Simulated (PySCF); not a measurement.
# TaI₃: a ladder of methods

How much do the numbers for TaI₃ (singlet) hang on the method? All levels run at one geometry, the PBE0 minimum.

Method: several methods, basis Ta def2-SVP with ECP60, I def2-SVP with ECP28, scalar-relativistic core potentials, no spin–orbit coupling, density fitting; program: PySCF 2.14.0.

## (1) Starting geometry

4 atoms, charge 0, spin multiplicity 1.

Bond lengths: Ta1–I2 2.603 Å, Ta1–I3 2.603 Å, Ta1–I4 2.603 Å. Angles: I2–Ta1–I3 120.0°, I2–Ta1–I4 120.0°, I3–Ta1–I4 120.0°.

```xyz
4
charge 0 multiplicity 1
Ta    0.0000    0.0000    0.0000
I     2.6033    0.0000    0.0000
I    -1.3017    2.2545    0.0000
I    -1.3016   -2.2545    0.0000
```

## (2) PBE0

One driver script runs all steps and calls PySCF; scf.py shows the equivalent input of each level. Each SCF starts from the density of the minimum. The driver also runs the species with one electron less or more at the same geometry (cation multiplicity 2, anion multiplicity 2); their logs are not shown.

Contents of scf.py:

```python
from pyscf import gto, scf, dft
mol = gto.M(atom='''
Ta    -0.000000     0.000000    -0.000000
I      2.603295     0.000005     0.000000
I     -1.301652     2.254517    -0.000000
I     -1.301643    -2.254522     0.000000''',
    basis={'Ta': 'def2-SVP', 'I': 'def2-SVP'},
    ecp={'Ta': 'def2-SVP', 'I': 'def2-SVP'},
    charge=0, spin=0)
mf = dft.RKS(mol, xc='PBE0')
mf.grids.atom_grid = (99, 590)
aux = {'Ta': 'def2-universal-JKFIT', 'I': 'def2-universal-JKFIT'}
mf = mf.density_fit(auxbasis=aux)
mf.kernel()
```

The log of the run:

```text
init E= -950.237435983208
  HOMO = -0.197225069510949  LUMO = -0.10317801941774  gap/eV = 2.55915
cycle= 1 E= -950.237435988757  delta_E= -5.55e-09  |g|= 1.2e-05  |ddm|= 0.000195
  HOMO = -0.197227252037441  LUMO = -0.10317895076671  gap/eV = 2.55918
cycle= 2 E= -950.237435988838  delta_E= -8.19e-11  |g|= 1.33e-05  |ddm|= 5.98e-05
  HOMO = -0.197222537011044  LUMO = -0.103174486098879  gap/eV = 2.55918
Extra cycle  E= -950.237435988555  delta_E= 2.83e-10  |g|= 3.37e-05  |ddm|= 7.2e-05
converged SCF energy = -950.237435988555
```

This level, with the species of one electron less or more, took 20 s on 4 threads, shared host.

```
energy                        : -950.237436 Eh
one electron less (charge +1) : -949.991817 Eh (doublet, ⟨S²⟩ 0.77)
one electron more (charge -1) : -950.305074 Eh (doublet, ⟨S²⟩ 1.62)
Mulliken charge of Ta1        : +0.39 e
```

## (3) HF

scf.py: that of step 2 with these lines changed.

```diff
@@ -10,2 +10 @@
-mf = dft.RKS(mol, xc='PBE0')
-mf.grids.atom_grid = (99, 590)
+mf = scf.RHF(mol)
```

The log of the run:

```text
init E= -946.423975836579
  HOMO = -0.265613200384812  LUMO = 0.0450340195956346  gap/eV = 8.45314
cycle= 1 E= -946.448708445743  delta_E= -0.0247  |g|= 0.155  |ddm|= 0.731
  HOMO = -0.351310539255273  LUMO = -0.0105240705110969  gap/eV = 9.27327
cycle= 2 E= -946.451097513641  delta_E= -0.00239  |g|= 0.145  |ddm|= 0.456
  HOMO = -0.314188364486601  LUMO = 0.0196739475811794  gap/eV = 9.08486
cycle= 3 E= -946.458313245286  delta_E= -0.00722  |g|= 0.0216  |ddm|= 0.202
  HOMO = -0.323344510592774  LUMO = 0.0190561615592126  gap/eV = 9.31720
cycle= 4 E= -946.458875038823  delta_E= -0.000562  |g|= 0.00529  |ddm|= 0.112
  HOMO = -0.324032844365662  LUMO = 0.0195212081214407  gap/eV = 9.34858
cycle= 5 E= -946.458920212959  delta_E= -4.52e-05  |g|= 0.00171  |ddm|= 0.0345
  HOMO = -0.324044980772916  LUMO = 0.0198040570263349  gap/eV = 9.35661
cycle= 6 E= -946.458923869595  delta_E= -3.66e-06  |g|= 0.00037  |ddm|= 0.0121
  HOMO = -0.324048981688789  LUMO = 0.0198015476303563  gap/eV = 9.35665
cycle= 7 E= -946.45892406374  delta_E= -1.94e-07  |g|= 7.74e-05  |ddm|= 0.00352
  HOMO = -0.324036740054546  LUMO = 0.0198026148774317  gap/eV = 9.35635
cycle= 8 E= -946.458924072129  delta_E= -8.39e-09  |g|= 2.08e-05  |ddm|= 0.000714
  HOMO = -0.324037772914646  LUMO = 0.0198010408610699  gap/eV = 9.35633
cycle= 9 E= -946.458924072636  delta_E= -5.07e-10  |g|= 6.91e-06  |ddm|= 0.000122
  HOMO = -0.324037108769355  LUMO = 0.0198024689785742  gap/eV = 9.35635
Extra cycle  E= -946.458924072692  delta_E= -5.62e-11  |g|= 4.16e-06  |ddm|= 2.07e-05
converged SCF energy = -946.458924072692
```

This level, with the species of one electron less or more, took 6.3 s.

- energy: -946.458924 Eh
- one electron less (charge +1): -946.218226 Eh (doublet, ⟨S²⟩ 0.78)
- one electron more (charge -1): -946.519956 Eh (doublet, ⟨S²⟩ 1.72)
- Mulliken charge of Ta1: +0.85 e

## (4) MP2

scf.py: that of step 3 with these lines changed.

```diff
@@ -13,0 +14,2 @@
+from pyscf.mp import dfmp2
+dfmp2.DFMP2(mf, frozen=12).kernel()  # the driver gives MP2 a fitting basis of its own (RI)
```

The SCF cycles repeat those of step 3.

This level, with the species of one electron less or more, took 7.3 s.

* energy: -947.059857 Eh
* one electron less (charge +1): -946.828345 Eh (doublet, ⟨S²⟩ 0.78)
* one electron more (charge -1): -947.103349 Eh (doublet, ⟨S²⟩ 1.72)
* MP2 correlation in its own fitting basis (same spin, opposite spin): -0.60093 Eh (-0.19614, -0.40479)

## (5) PBE

scf.py: that of step 4 with these lines changed.

```diff
@@ -10 +10,2 @@
-mf = scf.RHF(mol)
+mf = dft.RKS(mol, xc='PBE')
+mf.grids.atom_grid = (99, 590)
@@ -14,2 +14,0 @@
-from pyscf.mp import dfmp2
-dfmp2.DFMP2(mf, frozen=12).kernel()  # the driver gives MP2 a fitting basis of its own (RI)
```

The log of the run:

```text
init E= -950.20231834912
  HOMO = -0.159819168280604  LUMO = -0.14412261802559  gap/eV = 0.42712
cycle= 1 E= -950.192932907878  delta_E= 0.00939  |g|= 0.206  |ddm|= 0.445
  HOMO = -0.0920403109127399  LUMO = -0.0765293074088592  gap/eV = 0.42208
cycle= 2 E= -949.990686619989  delta_E= 0.202  |g|= 0.75  |ddm|= 1.51
  HOMO = -0.152362280458327  LUMO = -0.137357378384985  gap/eV = 0.40830
cycle= 3 E= -950.205842349519  delta_E= -0.215  |g|= 0.047  |ddm|= 1.33
  HOMO = -0.148494998176526  LUMO = -0.133647898290529  gap/eV = 0.40401
cycle= 4 E= -950.206550304402  delta_E= -0.000708  |g|= 0.0133  |ddm|= 0.0591
  HOMO = -0.148251529908666  LUMO = -0.133520934228192  gap/eV = 0.40084
cycle= 5 E= -950.206599872499  delta_E= -4.96e-05  |g|= 0.00131  |ddm|= 0.0183
  HOMO = -0.14819222214214  LUMO = -0.133438490450383  gap/eV = 0.40147
cycle= 6 E= -950.206600487637  delta_E= -6.15e-07  |g|= 0.000113  |ddm|= 0.00176
  HOMO = -0.148190151424522  LUMO = -0.133435587818317  gap/eV = 0.40149
cycle= 7 E= -950.206600490508  delta_E= -2.87e-09  |g|= 6.1e-05  |ddm|= 0.00023
  HOMO = -0.148191230845371  LUMO = -0.133436508207564  gap/eV = 0.40150
cycle= 8 E= -950.206600492145  delta_E= -1.64e-09  |g|= 1.06e-05  |ddm|= 0.000125
  HOMO = -0.148192039379009  LUMO = -0.133437415116353  gap/eV = 0.40149
cycle= 9 E= -950.206600492188  delta_E= -4.27e-11  |g|= 1.66e-06  |ddm|= 2.23e-05
  HOMO = -0.148192542885398  LUMO = -0.133437895304553  gap/eV = 0.40149
Extra cycle  E= -950.206600492174  delta_E= 1.41e-11  |g|= 6.18e-06  |ddm|= 1e-05
converged SCF energy = -950.206600492174
```

This level, with the species of one electron less or more, took 32 s.

| Property | Result |
| --- | --- |
| energy | -950.206600 Eh |
| one electron less (charge +1) | -949.971215 Eh (doublet, ⟨S²⟩ 0.77) |
| one electron more (charge -1) | -950.262839 Eh (doublet, ⟨S²⟩ 1.55) |
| Mulliken charge of Ta1 | +0.22 e |

## (6) r2SCAN

scf.py: that of step 5 with these lines changed.

```diff
@@ -10 +10 @@
-mf = dft.RKS(mol, xc='PBE')
+mf = dft.RKS(mol, xc='R2SCAN')
```

The log of the run:

```text
init E= -950.588070075023
  HOMO = -0.166424915803412  LUMO = -0.133111805610026  gap/eV = 0.90650
cycle= 1 E= -950.588721245493  delta_E= -0.000651  |g|= 0.0488  |ddm|= 0.147
  HOMO = -0.149435558410463  LUMO = -0.116741317416641  gap/eV = 0.88966
cycle= 2 E= -950.579092972917  delta_E= 0.00963  |g|= 0.172  |ddm|= 0.282
  HOMO = -0.163800792092026  LUMO = -0.130508422885582  gap/eV = 0.90593
cycle= 3 E= -950.58940860223  delta_E= -0.0103  |g|= 0.0111  |ddm|= 0.233
  HOMO = -0.163072526430891  LUMO = -0.129883201139999  gap/eV = 0.90313
cycle= 4 E= -950.589452000087  delta_E= -4.34e-05  |g|= 0.00179  |ddm|= 0.0138
  HOMO = -0.16298437492893  LUMO = -0.12981653223064  gap/eV = 0.90254
cycle= 5 E= -950.589453062187  delta_E= -1.06e-06  |g|= 0.000181  |ddm|= 0.0023
  HOMO = -0.162969256666556  LUMO = -0.129795266022108  gap/eV = 0.90271
cycle= 6 E= -950.58945307262  delta_E= -1.04e-08  |g|= 4.5e-05  |ddm|= 0.00026
  HOMO = -0.162969690673051  LUMO = -0.129796898617905  gap/eV = 0.90268
cycle= 7 E= -950.589453073223  delta_E= -6.03e-10  |g|= 1.31e-05  |ddm|= 8.56e-05
  HOMO = -0.162968525358751  LUMO = -0.129795399669355  gap/eV = 0.90269
Extra cycle  E= -950.589453072972  delta_E= 2.51e-10  |g|= 2.81e-05  |ddm|= 7.09e-05
converged SCF energy = -950.589453072972
```

This level, with the species of one electron less or more, took 44 s on 4 threads, shared host.

```
energy                        : -950.589453 Eh
one electron less (charge +1) : -950.349503 Eh (doublet, ⟨S²⟩ 0.77)
one electron more (charge -1) : -950.658316 Eh (doublet, ⟨S²⟩ 1.63)
Mulliken charge of Ta1        : +0.38 e
```

## (7) Comparison of the levels

| level | atomisation energy (kJ/mol) | vertical ionisation energy (eV) | vertical electron affinity (eV) | −ε(HOMO) (eV) | gap (eV) | wall time |
| --- | --- | --- | --- | --- | --- | --- |
| PBE0 | 963 | 6.68 | 1.84 | 5.37 | 2.56 | 20 s |
| HF | 589 | 6.55 | 1.66 | 8.82 | 9.36 | 6.3 s |
| MP2 | – | 6.30 | 1.18 | – | – | 7.3 s |
| PBE | 1015 | 6.41 | 1.53 | 4.03 | 0.40 | 32 s |
| r2SCAN | – | 6.53 | 1.87 | 4.43 | 0.90 | 44 s |

Times are for 4 threads, shared host; PBE0 starts from its own converged density, so its time is not comparable. A dash stands where a species or a free atom was not run at that level, or the quantity is not defined.

Atomisation goes to high-spin atoms in their ground configurations, run at the same level, without zero-point energy.

## (8) Summary of results

| quantity | value |
| --- | --- |
| atomisation energy, range | 589 (HF) to 1015 (PBE) kJ/mol |
| vertical ionisation energy, range | 6.30 (MP2) to 6.68 (PBE0) eV |
| vertical electron affinity, range | 1.18 (MP2) to 1.87 (r2SCAN) eV |
| gap, range | 0.40 (PBE) to 9.36 (HF) eV |

What this shows: The atomisation energy spreads over 427 kJ/mol, from HF to PBE; without a CCSD(T) value for it there is no yardstick here. Spin contamination is strong in at least one of the open-shell species at PBE0, HF, MP2, PBE, r2SCAN. Without diffuse functions electron affinities tend to come out too low. Spin polarisation would lower this closed shell, so its numbers describe a constrained state. With an element this heavy the missing spin–orbit coupling can shift these numbers.
